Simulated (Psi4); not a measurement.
**B3LYP/6-31G(d) (Cartesian functions) run of BHOF2 (difluorohydroxyborane)**

What is the vertical singlet–triplet gap of BHOF2 (difluorohydroxyborane) at B3LYP/6-31G* (Cartesian functions)? 

The results are computed with Psi4 1.11.

## 1. The molecule

BHOF2 has 5 atoms, charge 0, and is taken as a singlet. As SMILES, `OB(F)F`. The shape is that of a PBE0-D4/def2-TZVP optimisation.

Bond lengths: O1–B2 1.345 Å, B2–F3 1.317 Å, B2–F4 1.327 Å, O1–H5 0.960 Å. Angles: O1–B2–F3 119.5°, O1–B2–F4 122.2°, F3–B2–F4 118.3°, B2–O1–H5 113.5°.

## 2. The energy at B3LYP/6-31G(d) (Cartesian functions)

File bf2ho.xyz:

```xyz
5
BF2HO
O      0.038630     1.000750     0.174310
B      0.105760    -0.342460     0.137210
F      0.731030    -0.986880     1.100700
F     -0.439530    -1.051930    -0.843330
H     -0.435890     1.380520    -0.568880
```

File run.py:

```python
import psi4

psi4.set_memory('2200 MB')
psi4.set_num_threads(1)
psi4.core.set_output_file('bf2ho.out', False)

with open('bf2ho.xyz') as f:
    atoms = ''.join(f.readlines()[2:])
mol = psi4.geometry('0 1\n' + atoms + 'symmetry c1')

psi4.set_options({
    'basis': '6-31G*',
    'puream': False,
    'e_convergence': 1e-09,
    'd_convergence': 1e-08,
    'scf_type': 'pk',
    'dft_radial_points': 99,
    'dft_spherical_points': 590,
})

e_tot, wfn = psi4.energy('b3lyp', molecule=mol, return_wfn=True)
psi4.oeprop(wfn, 'MULLIKEN_CHARGES', 'WIBERG_LOWDIN_INDICES', 'DIPOLE')
print(f'b3lyp energy: {e_tot:.10f} Eh')
for k, v in sorted(psi4.core.scalar_variables().items()):
    print(f'{k:45s} {v:18.10f}')
```

Launch:

```sh
python run.py
```

bf2ho.out:

```text
[...]
  Running in c1 symmetry.
[...]
  Nuclear repulsion =  112.725598717264262
[...]
  Multiplicity = 1
[...]
  Nalpha       = 16
  Nbeta        = 16
[...]
    Number of basis functions: 62
[...]
   @RKS iter   1:  -300.35577371766232   -3.37587e-01   1.15589e-02 ADIIS/DIIS
[...]
   @RKS iter  10:  -300.52831129400397   -6.99174e-12   7.52371e-09 DIIS
[...]
    Orbital Energies [Eh]
    ---------------------
    Doubly Occupied:
       1A    -24.710398     2A    -24.705066     3A    -19.185209
       4A     -6.870599     5A     -1.229779     6A     -1.200700
       7A     -1.051655     8A     -0.598132     9A     -0.556281
      10A     -0.523488    11A     -0.487726    12A     -0.451385
      13A     -0.424535    14A     -0.412816    15A     -0.383685
      16A     -0.363361
[...]
  @RKS Final Energy:  -300.52831129400397
   => Energetics <=
    Nuclear Repulsion Energy =            112.7255987172642619
    One-Electron Energy =                -640.4266346154181520
    Two-Electron Energy =                 254.7277810139445364
    DFT Exchange-Correlation Energy =     -27.5550564097945632
    Empirical Dispersion Energy =           0.0000000000000000
    VV10 Nonlocal Energy =                  0.0000000000000000
    Total Energy =                       -300.5283112940039700
[...]
 Multipole Moments:
 ------------------------------------------------------------------------------------
     Multipole            Electronic (a.u.)      Nuclear  (a.u.)        Total (a.u.)
 ------------------------------------------------------------------------------------
 L = 1.  Multiply by 2.5417464519 to convert [e a0] to [Debye]
 Dipole X            :          0.2358294           -0.5864318           -0.3506024
 Dipole Y            :         -2.3552478            2.8269837            0.4717359
 Dipole Z            :          0.1303778           -0.6583888           -0.5280109
 Magnitude           :                                                    0.7900964
[...]
  Mulliken Charges: (a.u.)
   Center  Symbol    Alpha    Beta     Spin     Total
       1     O     4.26958  4.26958  0.00000 -0.53917
       2     B     2.21169  2.21169  0.00000  0.57663
       3     F     4.61018  4.61018  0.00000 -0.22036
       4     F     4.61953  4.61953  0.00000 -0.23905
       5     H     0.28902  0.28902  0.00000  0.42195
   Total alpha = 16.00000, Total beta = 16.00000, Total charge =  0.00000
  Wiberg Bond Indices using Orthogonal Lowdin Orbitals:
[...]
```

On the terminal:

```text
b3lyp energy: -300.5283112940 Eh
CURRENT ENERGY                                   -300.5283112940
CURRENT REFERENCE ENERGY                         -300.5283112940
DD SOLVATION ENERGY                                 0.0000000000
DFT FUNCTIONAL TOTAL ENERGY                      -300.5283112940
DFT TOTAL ENERGY                                 -300.5283112940
DFT VV10 ENERGY                                     0.0000000000
DFT XC ENERGY                                     -27.5550564098
GRID ELECTRONS ALPHA                               16.0000000917
GRID ELECTRONS BETA                                16.0000000917
GRID ELECTRONS TOTAL                               32.0000001834
NUCLEAR REPULSION ENERGY                          112.7255987173
ONE-ELECTRON ENERGY                              -640.4266346154
PCM POLARIZATION ENERGY                             0.0000000000
PE ENERGY                                           0.0000000000
SCF ITERATION ENERGY                             -300.5283112940
SCF ITERATIONS                                     10.0000000000
SCF TOTAL ENERGY                                 -300.5283112940
TWO-ELECTRON ENERGY                               254.7277810139
XC GRID RADIAL POINTS                              99.0000000000
XC GRID SPHERICAL POINTS                          590.0000000000
XC GRID TOTAL POINTS                           278863.0000000000
```

It took 4.8 s on 1 thread of AMD EPYC 9B45 (Zen 5), shared host; peak memory 0.7 GiB.

## 3. The triplet at the same level

File input.inp:

```
memory 2200 mb

molecule {
  0 3
  O      0.07300012     1.89114342     0.32939816
  B      0.19985743    -0.64715561     0.25928932
  F      1.38144649    -1.86493292     2.08002155
  F     -0.83059132    -1.98785960    -1.59366273
  H     -0.82371272     2.60880471    -1.07502740
  units au
  symmetry c1
  no_reorient
  no_com
}

set {
  basis                6-31G*
  reference            uks
  puream               false
  e_convergence        1e-09
  d_convergence        1e-08
  scf_type             pk
  dft_radial_points    99
  dft_spherical_points 590
  maxiter              100
}

e, wfn = energy('b3lyp', return_wfn=True)
```

Launch:

```sh
psi4 input.inp input.out -n 1
```

input.out:

```text
[...]
  Running in c1 symmetry.
[...]
  Nuclear repulsion =  112.725598750141998
[...]
  Multiplicity = 3
[...]
  Nalpha       = 17
  Nbeta        = 15
[...]
    Number of basis functions: 62
[...]
   @UKS iter   1:  -299.98114040242035    3.70465e-02   1.03180e-02 ADIIS/DIIS
[...]
   @UKS iter  24:  -300.17075380974302    2.10321e-12   5.38040e-09 DIIS
[...]
   @S^2 Observed:                2.003790400E+00
[...]
    Orbital Energies [Eh]
    ---------------------
    Alpha Occupied:
       1A    -24.686696     2A    -24.675422     3A    -19.331520
       4A     -6.774499     5A     -1.209592     6A     -1.176999
       7A     -1.167363     8A     -0.677879     9A     -0.549822
      10A     -0.547055    11A     -0.522397    12A     -0.472834
      13A     -0.454256    14A     -0.417441    15A     -0.415273
      16A     -0.382379    17A     -0.018190
    Alpha Virtual:
      18A      0.004668    19A      0.133341    20A      0.251437
      21A      0.304723    22A      0.386873    23A      0.536044
      24A      0.540082    25A      0.589758    26A      0.715395
[...]
  @UKS Final Energy:  -300.17075380974302
   => Energetics <=
    Nuclear Repulsion Energy =            112.7255987501419980
    One-Electron Energy =                -639.9466684252088271
    Two-Electron Energy =                 254.5744023689323114
    DFT Exchange-Correlation Energy =     -27.5240865036084941
    Empirical Dispersion Energy =           0.0000000000000000
    VV10 Nonlocal Energy =                  0.0000000000000000
    Total Energy =                       -300.1707538097430188
[...]
 Multipole Moments:
 ------------------------------------------------------------------------------------
     Multipole            Electronic (a.u.)      Nuclear  (a.u.)        Total (a.u.)
 ------------------------------------------------------------------------------------
 L = 1.  Multiply by 2.5417464519 to convert [e a0] to [Debye]
 Dipole X            :         -6.1176763            5.7172719           -0.4004044
 Dipole Y            :         21.7023941          -20.1729587            1.5294355
 Dipole Z            :         -7.7275967            7.2338339           -0.4937628
 Magnitude           :                                                    1.6562905
[...]
```

Wall time 14 s (1 thread of AMD EPYC 9B45 (Zen 5), shared host); peak memory 0.7 GiB.

## 4. Outcome

At B3LYP/6-31G* (Cartesian functions):

| quantity | value |
| --- | --- |
| singlet: total energy | -300.52831 Eh |
| singlet: dipole moment | 2.01 D |
| singlet: HOMO energy | -9.89 eV |
| singlet: LUMO energy | 1.55 eV |
| singlet: HOMO–LUMO gap | 11.44 eV |
| triplet: total energy | -300.17075 Eh |
| triplet: dipole moment | 4.21 D |
| triplet: HOMO energy (highest over α and β) | -0.49 eV |
| triplet: ⟨S²⟩ | 2.004 |
| vertical energy of the triplet above the singlet | 9.730 eV |

**Reading.** At this shape the triplet lies 9.73 eV (224 kcal/mol) above the singlet. Mulliken charges (singlet) run from -0.54 on O1 to +0.58 on B2.
